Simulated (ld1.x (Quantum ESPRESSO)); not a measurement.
# Rb: generating and testing an RRKJ potential

Do these settings give a usable potential? It is generated, then checked for transferability, scattering, ghosts and hardness.

Program: ld1.x (Quantum ESPRESSO) 7.5. Reference atom: PBE, scalar-relativistic, spherical and spin-unpolarised. All values are calculated.

## (1) The design

The settings as typed:

```
element                        : rubidium (Rb, Z = 37)
type                           : norm-conserving RRKJ (Kleinman–Bylander form)
frozen core                    : [Ar] 3d10
valence charge                 : 9
reference configuration        : 4s2 4p6 5s1 5p0
partial waves                  : 4p (bound): rc 2.70 bohr; 4d channel at -0.2 Ry: rc 3.08 bohr; 4s (bound): rc 2.45 bohr
occupied shells without a wave : 5s
local potential                : the s channel
core correction                : Bessel-smoothed model core inside 2.10 bohr
```

The outer shells as boxes (Hund's rule for the drawing; the calculation is spin-unpolarised):

```
[Ar] core
3d [↑↓][↑↓][↑↓][↑↓][↑↓]
4s [↑↓]
4p [↑↓][↑↓][↑↓]
5s [↑ ]
5p [  ][  ][  ]
```

An earlier all-electron run gives the scale for the radii.

All-electron outer shells of the reference configuration (PBE, scalar-relativistic, ld1.x):

| shell | level (eV) | outermost node (bohr) | outermost maximum (bohr) |
| --- | --- | --- | --- |
| 3p | -224.88 | 0.19 | 0.44 |
| 3d | -103.96 | – | 0.39 |
| 4s | -31.89 | 0.62 | 1.25 |
| 4p | -15.96 | 0.64 | 1.42 |
| 5s | -2.23 | 1.79 | 4.38 |
| 5p | -0.75 | 2.21 | 6.21 |

## (2) The generation run

The input, Rb.in:

```
 &input
   title='Rb', zed=37., rel=1, dft='PBE', iswitch=3,
   config='[Kr] 4d-2 5s1 5p0',
   nld=3, rlderiv=3.35, eminld=-4.0, emaxld=5.0, deld=0.02
 /
 &inputp
   pseudotype=2, tm=.false., lloc=0,
   nlcc=.true., new_core_ps=.true., rcore=2.10,
   file_pseudopw='Rb.UPF', file_wfcaegen='ae.wfc', file_wfcncgen='nc.wfc', file_beta='beta', file_chi='chi'
 /
3
4P  2  1   6.00   0.00  2.70  2.70  0.0
4D  3  2  -2.00  -0.20  3.08  3.08  0.0
4S  1  0   2.00   0.00  2.45  2.45  0.0
 &test
   configts(1)='4s2 4p6 5s1 5p0'
 /
```

Run with:

```console
$ ld1.x < Rb.in > Rb.out
```

What the program wrote to Rb.out (without the banner and most projector matrices):

```text
     Program LD1 v.7.5
     --------------------------- All-electron run ----------------------------

     Rb
     scalar relativistic calculation

     atomic number is 37.00
     dft =PBE   lsd =0 sic =0 latt =0  beta=0.20 tr2=1.0E-14
     Exchange-correlation= PBE
                           (   1   4   3   4   0   0   0)
     mesh =1219 r(mesh) = 100.89517 a.u. xmin = -7.00 dx = 0.01250
     1 Ry =  13.60569312 eV, c = 137.03599908

     n l     nl                  e(Ry)          e(Ha)          e(eV)
     1 0     1S 1( 2.00)     -1104.9653      -552.4827    -15033.8190
     2 0     2S 1( 2.00)      -147.6027       -73.8014     -2008.2376
     2 1     2P 1( 6.00)      -130.8456       -65.4228     -1780.2446
     3 0     3S 1( 2.00)       -21.9027       -10.9513      -298.0010
     3 1     3P 1( 6.00)       -16.5281        -8.2640      -224.8757
     4 0     4S 1( 2.00)        -2.3441        -1.1720       -31.8931
     4 1     4P 1( 6.00)        -1.1733        -0.5867       -15.9639
     3 2     3D 1(10.00)        -7.6412        -3.8206      -103.9637
     5 0     5S 1( 1.00)        -0.1640        -0.0820        -2.2314
     5 1     5P 1( 0.00)        -0.0550        -0.0275        -0.7488

     final scf error:  3.4E-15 reached in  35 iterations

     Etot =   -5962.397269 Ry,   -2981.198635 Ha,  -81122.547526 eV

     Ekin =    6106.474080 Ry,    3053.237040 Ha,   83082.812402 eV
     Encl =  -14369.272565 Ry,   -7184.636283 Ha, -195503.912926 eV
     Eh   =    2501.730071 Ry,    1250.865036 Ha,   34037.771627 eV
     Exc  =    -201.328856 Ry,    -100.664428 Ha,   -2739.218628 eV

     normalization and overlap integrals

     s(1S/1S) =  1.000000  <r> =   0.0403  <r2> =    0.0022  r(max) =   0.0264
     s(2S/2S) =  1.000000  <r> =   0.1778  <r2> =    0.0373  r(max) =   0.1498
     s(2P/2P) =  1.000000  <r> =   0.1551  <r2> =    0.0294  r(max) =   0.1196
     s(3S/3S) =  1.000000  <r> =   0.5106  <r2> =    0.2994  r(max) =   0.4500
     s(3P/3P) =  1.000000  <r> =   0.5188  <r2> =    0.3145  r(max) =   0.4444
     s(4S/4S) =  1.000000  <r> =   1.4556  <r2> =    2.4173  r(max) =   1.2543
     s(4P/4P) =  1.000000  <r> =   1.7265  <r2> =    3.4651  r(max) =   1.4213
     s(3D/3D) =  1.000000  <r> =   0.5253  <r2> =    0.3382  r(max) =   0.3922
     s(5S/5S) =  1.000000  <r> =   5.2464  <r2> =   31.6785  r(max) =   4.3780
     s(5P/5P) =  1.000000  <r> =   7.6044  <r2> =   66.9191  r(max) =   6.2126

     ------------------------ End of All-electron run ------------------------

     --------------------- Generating NC pseudopotential ---------------------

      Generating local pot.: lloc=0, matching radius rcloc =   2.4500

      Computing core charge for nlcc:

       r > 2.12 : true rho core
      Core charge pseudized with two Bessel functions
      Integrated core pseudo-charge :   0.86

      Wfc   4P  rcut= 2.689  Estimated cut-off energy=       25.28 Ry
      This function has    0 nodes for 0 < r <    2.689

      Wfc   4D  rcut= 3.047  Estimated cut-off energy=       24.22 Ry
      This function has    0 nodes for 0 < r <    3.047

     ------------------- End of pseudopotential generation -------------------

     [... the all-electron block is printed once more ...]


     Computing logarithmic derivative in   3.34629
     Message from routine compute phi:
     negative determinant

      ld=  -0.120983 f2ae -0.042578 faenor  0.564293
     Computing logarithmic derivative in   3.34629
     Computing the partial wave expansion
       no projector for channel:   0
     R is outside the sphere for l=    1 j= 0.00
     R is outside the sphere for l=    2 j= 0.00

     ---------------------- Testing the pseudopotential ----------------------

     Rb
     scalar relativistic calculation

     atomic number is 37.00   valence charge is  9.00
     dft =PBE   lsd =0 sic =0 latt =0  beta=0.20 tr2=1.0E-14
     mesh =1219 r(mesh) = 100.89517 xmin = -7.00 dx = 0.01250

     n l     nl             e AE (Ry)        e PS (Ry)    De AE-PS (Ry)
     1 0     4S   1( 2.00)       -2.34410       -2.34410       -0.00000
     2 1     4P   1( 6.00)       -1.17332       -1.17332        0.00000
     2 0     5S   1( 1.00)       -0.16400       -0.19174        0.02773  !
     3 1     5P   1( 0.00)       -0.05503       -0.05826        0.00323

     eps = 5.1E-15  iter = 24

     Etot =   -5962.397269 Ry,   -2981.198635 Ha,  -81122.547526 eV
     Etotps =   -49.204622 Ry,     -24.602311 Ha,    -669.462992 eV

     Ekin =      13.929944 Ry,       6.964972 Ha,     189.526537 eV
     Encl =     -93.966572 Ry,     -46.983286 Ha,   -1278.480338 eV
     Ehrt =      39.380827 Ry,      19.690413 Ha,     535.803446 eV
     Ecxc =      -7.417457 Ry,      -3.708728 Ha,    -100.919640 eV
     (Ecc =      -0.098091 Ry,      -0.049046 Ha,      -1.334597 eV)
     Epseu=      -1.131365 Ry,      -0.565682 Ha,     -15.392998 eV

     ---------------------- End of pseudopotential test ----------------------
```

Wall time 2 s (1 thread of Intel Xeon 6975P-C, shared host). (Generation and the later configuration tests together.)

Partial waves on a coarse radial grid (AE all-electron, PS pseudo):

```
r (bohr)    4s AE   4s PS
   0.154   0.2421  0.1499
   0.308  -0.3916  0.2958
   0.462  -0.4031  0.4335
   0.616  -0.0043  0.5591
   0.770   0.4189  0.6683
   0.924   0.7213  0.7561
   1.078   0.8877  0.8177
   1.232   0.9447  0.8484
   1.386   0.9261  0.8456
   1.540   0.8614  0.8102
   1.694   0.7732  0.7477
   1.848   0.6765  0.6670
   2.002   0.5810  0.5786
   2.156   0.4919  0.4916
   2.310   0.4120  0.4120
   2.464   0.3421  0.3421
   2.618   0.2822  0.2822
   2.772   0.2316  0.2316
   2.926   0.1892  0.1892
   3.080   0.1540  0.1540
   3.234   0.1250  0.1250
   3.388   0.1012  0.1012
   3.542   0.0817  0.0817
   3.696   0.0659  0.0659
   3.850   0.0531  0.0531
   4.004   0.0427  0.0427
```

## (3) Configuration tests

The input, Rb.test.in:

```
 &input
   title='Rb', zed=37., rel=1, dft='PBE', iswitch=2,
   config='[Kr] 4d-2 5s1 5p0'
 /
 &test
   file_pseudo='Rb.UPF', nconf=6,
   configts(1)='4s2 4p6 5s1 5p0',
   configts(2)='4s2 4p6 5s0 5p0',
   configts(3)='4s2 4p6 5s0.5 5p0',
   configts(4)='4s2 4p6 5s0 5p1',
   configts(5)='4s2 4p5 5s1 5p0',
   configts(6)='4s1 4p6 5s1 5p0'
 /
```

Run with:

```console
$ ld1.x < Rb.test.in > Rb.test.out
```

Rb.test.out, the pseudopotential blocks:

```text
     ---------------------- Testing the pseudopotential ----------------------

     Rb
     scalar relativistic calculation

     atomic number is 37.00   valence charge is  9.00
     dft =PBE   lsd =0 sic =0 latt =0  beta=0.20 tr2=1.0E-14
     mesh =1219 r(mesh) = 100.89517 xmin = -7.00 dx = 0.01250

     n l     nl             e AE (Ry)        e PS (Ry)    De AE-PS (Ry)
     1 0     4S   1( 2.00)       -2.34410       -2.34410       -0.00000
     2 1     4P   1( 6.00)       -1.17332       -1.17332       -0.00000
     2 0     5S   1( 1.00)       -0.16400       -0.19174        0.02773  !
     3 1     5P   1( 0.00)       -0.05503       -0.05826        0.00323

     eps = 7.1E-15  iter = 17

     Etot =   -5962.397269 Ry,   -2981.198635 Ha,  -81122.547526 eV
     Etotps =   -49.204621 Ry,     -24.602310 Ha,    -669.462970 eV

     Ekin =      13.929945 Ry,       6.964973 Ha,     189.526557 eV
     Encl =     -93.966571 Ry,     -46.983286 Ha,   -1278.480331 eV
     Ehrt =      39.380827 Ry,      19.690413 Ha,     535.803441 eV
     Ecxc =      -7.417457 Ry,      -3.708728 Ha,    -100.919639 eV
     (Ecc =      -0.098091 Ry,      -0.049046 Ha,      -1.334597 eV)
     Epseu=      -1.131365 Ry,      -0.565682 Ha,     -15.392998 eV

     ---------------------- End of pseudopotential test ----------------------

     ---------------------- Testing the pseudopotential ----------------------

     Rb
     [...]
     n l     nl             e AE (Ry)        e PS (Ry)    De AE-PS (Ry)
     1 0     4S   1( 2.00)       -2.76580       -2.81634        0.05054  !
     2 1     4P   1( 6.00)       -1.59127       -1.63901        0.04773  !
     2 0     5S   1( 0.00)       -0.44447       -0.54428        0.09981  !
     3 1     5P   1( 0.00)       -0.26435       -0.34365        0.07930  !

     eps = 3.2E-15  iter = 19

     Etot =   -5962.091956 Ry,   -2981.045978 Ha,  -81118.393519 eV
     Etotps =   -48.843148 Ry,     -24.421574 Ha,    -664.544882 eV
     dEtot_ae =       0.305314 Ry
     dEtot_ps =       0.361473 Ry,   Delta E=      -0.056159 Ry

     [...]
     ---------------------- End of pseudopotential test ----------------------

     ---------------------- Testing the pseudopotential ----------------------

     Rb
     [...]
     n l     nl             e AE (Ry)        e PS (Ry)    De AE-PS (Ry)
     1 0     4S   1( 2.00)       -2.53975       -2.56405        0.02430  !
     2 1     4P   1( 6.00)       -1.36772       -1.39078        0.02306  !
     2 0     5S   1( 0.50)       -0.30291       -0.35825        0.05533  !
     3 1     5P   1( 0.00)       -0.16522       -0.19109        0.02587  !

     eps = 8.6E-15  iter = 30

     Etot =   -5962.281266 Ry,   -2981.140633 Ha,  -81120.969215 eV
     Etotps =   -49.067990 Ry,     -24.533995 Ha,    -667.604016 eV
     dEtot_ae =       0.116004 Ry
     dEtot_ps =       0.136631 Ry,   Delta E=      -0.020627 Ry

     [...]
     ---------------------- End of pseudopotential test ----------------------

     ---------------------- Testing the pseudopotential ----------------------

     Rb
     [...]
     n l     nl             e AE (Ry)        e PS (Ry)    De AE-PS (Ry)
     1 0     4S   1( 2.00)       -2.45002       -2.47173        0.02171  !
     2 1     4P   1( 6.00)       -1.27704       -1.29674        0.01970  !
     2 0     5S   1( 0.00)       -0.21400       -0.25484        0.04083  !
     3 1     5P   1( 1.00)       -0.09887       -0.10295        0.00408

     eps = 9.1E-15  iter = 14

     Etot =   -5962.285541 Ry,   -2981.142770 Ha,  -81121.027377 eV
     Etotps =   -49.061919 Ry,     -24.530960 Ha,    -667.521418 eV
     dEtot_ae =       0.111729 Ry
     dEtot_ps =       0.142701 Ry,   Delta E=      -0.030973 Ry

     [...]
     ---------------------- End of pseudopotential test ----------------------

     ---------------------- Testing the pseudopotential ----------------------

     Rb
     [...]
     n l     nl             e AE (Ry)        e PS (Ry)    De AE-PS (Ry)
     1 0     4S   1( 2.00)       -3.17097       -3.14626       -0.02471  !
     2 1     4P   1( 5.00)       -1.95590       -1.93455       -0.02134  !
     2 0     5S   1( 1.00)       -0.59325       -0.66930        0.07605  !
     3 1     5P   1( 0.00)       -0.38903       -0.41522        0.02619  !

     eps = 6.7E-15  iter = 19

     Etot =   -5960.843514 Ry,   -2980.421757 Ha,  -81101.407602 eV
     Etotps =   -47.660308 Ry,     -23.830154 Ha,    -648.451524 eV
     dEtot_ae =       1.553756 Ry
     dEtot_ps =       1.544313 Ry,   Delta E=       0.009443 Ry

     [...]
     ---------------------- End of pseudopotential test ----------------------

     ---------------------- Testing the pseudopotential ----------------------

     Rb
     [...]
     n l     nl             e AE (Ry)        e PS (Ry)    De AE-PS (Ry)
     1 0     4S   1( 1.00)       -3.22487       -3.20192       -0.02295  !
     2 1     4P   1( 6.00)       -2.00050       -1.97738       -0.02312  !
     2 0     5S   1( 1.00)       -0.59803       -0.67882        0.08079  !
     3 1     5P   1( 0.00)       -0.39105       -0.41913        0.02807  !

     eps = 6.7E-15  iter = 32

     Etot =   -5959.623811 Ry,   -2979.811905 Ha,  -81084.812698 eV
     Etotps =   -46.441658 Ry,     -23.220829 Ha,    -631.870952 eV
     dEtot_ae =       2.773459 Ry
     dEtot_ps =       2.762962 Ry,   Delta E=       0.010496 Ry

     [...]
     ---------------------- End of pseudopotential test ----------------------
```

The tests as a table, with energies relative to 4s2 4p6 5s1 5p0.

| valence configuration | charge | ΔE all-electron (eV) | error AE − PS (meV) |
| --- | --- | --- | --- |
| 4s2 4p6 5s0 5p0 | +1 | 4.154 | -764 |
| 4s2 4p6 5s0.5 5p0 | +0.5 | 1.578 | -281 |
| 4s2 4p6 5s0 5p1 | 0 | 1.520 | -421 |
| 4s2 4p5 5s1 5p0 | +1 | 21.140 | +128 |
| 4s1 4p6 5s1 5p0 | +1 | 37.735 | +143 |

## (4) Does it scatter like the atom?

Taken from the files of the generation run. The phase is arctan(r·u′/u) with u = r·R, unwrapped, with energies in Ry. A pole is an energy at which the radial function vanishes at the test radius. The pseudo phase is shifted by a multiple of π to meet the all-electron one at the reference energy. Levels narrower than the energy grid can be missing from the poles. The last column is the largest difference on the grid between −1 and +1 Ry.

| channel | radius (bohr) | reference (Ry) | poles AE | poles PS | window around the reference with phases within 0.05 rad (Ry) | largest difference near zero (rad) |
| --- | --- | --- | --- | --- | --- | --- |
| s | 3.35 | -2.34 | -2.31, 1.92 | -2.31, 1.20 | below -0.6 | 0.712 |
| p | 3.35 | -1.17 | -1.06, 2.80 | -1.07, 2.08 | below 0.0 | 0.676 |
| d | 3.35 | -0.20 | 0.77, 4.48 | 0.81 | below 1.5 | 0.016 |

Phases (rad) along the scan:

```
E (Ry)    s AE    s PS    d AE    d PS
 -4.00   1.407   1.407   1.422   1.422
 -3.52   1.392   1.392   1.412   1.412
 -3.04   1.369   1.368   1.400   1.400
 -2.56   1.297   1.296   1.385   1.385
 -2.08  -1.749  -1.751   1.364   1.364
 -1.60  -1.816  -1.820   1.334   1.335
 -1.12  -1.885  -1.896   1.287   1.287
 -0.64  -2.013  -2.058   1.190   1.190
 -0.16  -2.390  -2.720   0.837   0.837
  0.32  -3.732  -4.240  -1.117  -1.102
  0.80  -4.413  -4.598  -1.584  -1.569
  1.28  -4.601  -4.729  -1.752  -1.722
  1.76  -4.691  -4.823  -1.973  -1.884
  2.24  -4.752  -4.943  -2.850  -2.299
  2.72  -4.807  -5.247  -4.228  -3.775
  3.20  -4.874  -6.790  -4.515  -4.387
  3.68  -4.984  -7.543  -4.621  -4.553
  4.16  -5.281  -7.706  -4.681  -4.631
  4.64  -6.628  -7.780  -4.726  -4.681
```

## (5) Plane-wave convergence, by spherical Bessel functions

This step uses the generator's waves and projectors in a separate script. Basis: spherical Bessel functions vanishing at 20 bohr, q² up to the cutoff; potential fixed at the reference.

All-electron valence levels (Ry): 4p -1.1733, 5p -0.0550, 4s -2.3441, 5s -0.1640. The lowest levels of each channel (Ry) by cutoff; the last column sums, over occupied levels, occupation times the distance from the level at 400 Ry. A positive value at high cutoff is not a bound level.

| cutoff (Ry) | p #1 | p #2 | d #1 | s #1 | s #2 | f #1 | Σ f·Δε (mRy) |
| --- | --- | --- | --- | --- | --- | --- | --- |
| 8 | -1.1312 | -0.0527 | 0.0053 | -2.3312 | -0.1906 | 0.0811 | 279.6 |
| 10 | -1.1592 | -0.0552 | 0.0041 | -2.3349 | -0.1911 | 0.0811 | 104.0 |
| 12 | -1.1697 | -0.0567 | 0.0037 | -2.3395 | -0.1911 | 0.0811 | 31.4 |
| 15 | -1.1731 | -0.0576 | 0.0036 | -2.3424 | -0.1912 | 0.0811 | 5.0 |
| 21 | -1.1733 | -0.0579 | 0.0036 | -2.3436 | -0.1917 | 0.0811 | 1.0 |
| 25 | -1.1733 | -0.0579 | 0.0036 | -2.3437 | -0.1917 | 0.0811 | 0.8 |
| 30 | -1.1733 | -0.0579 | 0.0036 | -2.3440 | -0.1917 | 0.0811 | 0.3 |
| 35 | -1.1733 | -0.0579 | 0.0036 | -2.3441 | -0.1917 | 0.0811 | 0.1 |
| 400 | -1.1733 | -0.0579 | 0.0036 | -2.3441 | -0.1917 | 0.0811 | 0.0 |

The sum stays within 10 mRy from 15 Ry and within 1 mRy from 25 Ry. The sum leaves out empty levels, which can need more. Ghost test: no level below the all-electron spectrum of its channel (p, d, s, f tested).

## (6) Results

| quantity | value |
| --- | --- |
| cutoffs for 10 and 1 mRy, occupied levels | 15 Ry and 25 Ry |
| bound ghosts | none found |
| largest miss of a reference level | 377 meV (5s) |
| largest test error (AE − PS) | -764 meV, for 4s2 4p6 5s0 5p0 |
| largest phase difference near zero energy, channels read | 0.712 rad |

What this shows: Already in the reference configuration the 5s level is off by 377 meV; it has no partial wave or projector of its own. By total energies transferability is poor: the largest error is 764 meV on 4.2 eV, for 4s2 4p6 5s0 5p0. The potential is soft on the atom at that tolerance: the looser tolerance needs 15 Ry. It is free of bound ghosts as far as tested. Of the channels read, s scatters worst near zero energy, by up to 0.71 rad. In the s channel the atom's pole at 1.92 Ry sits lower, at 1.20 Ry, in the pseudo curve. All of this concerns the isolated atom, not yet a solid.
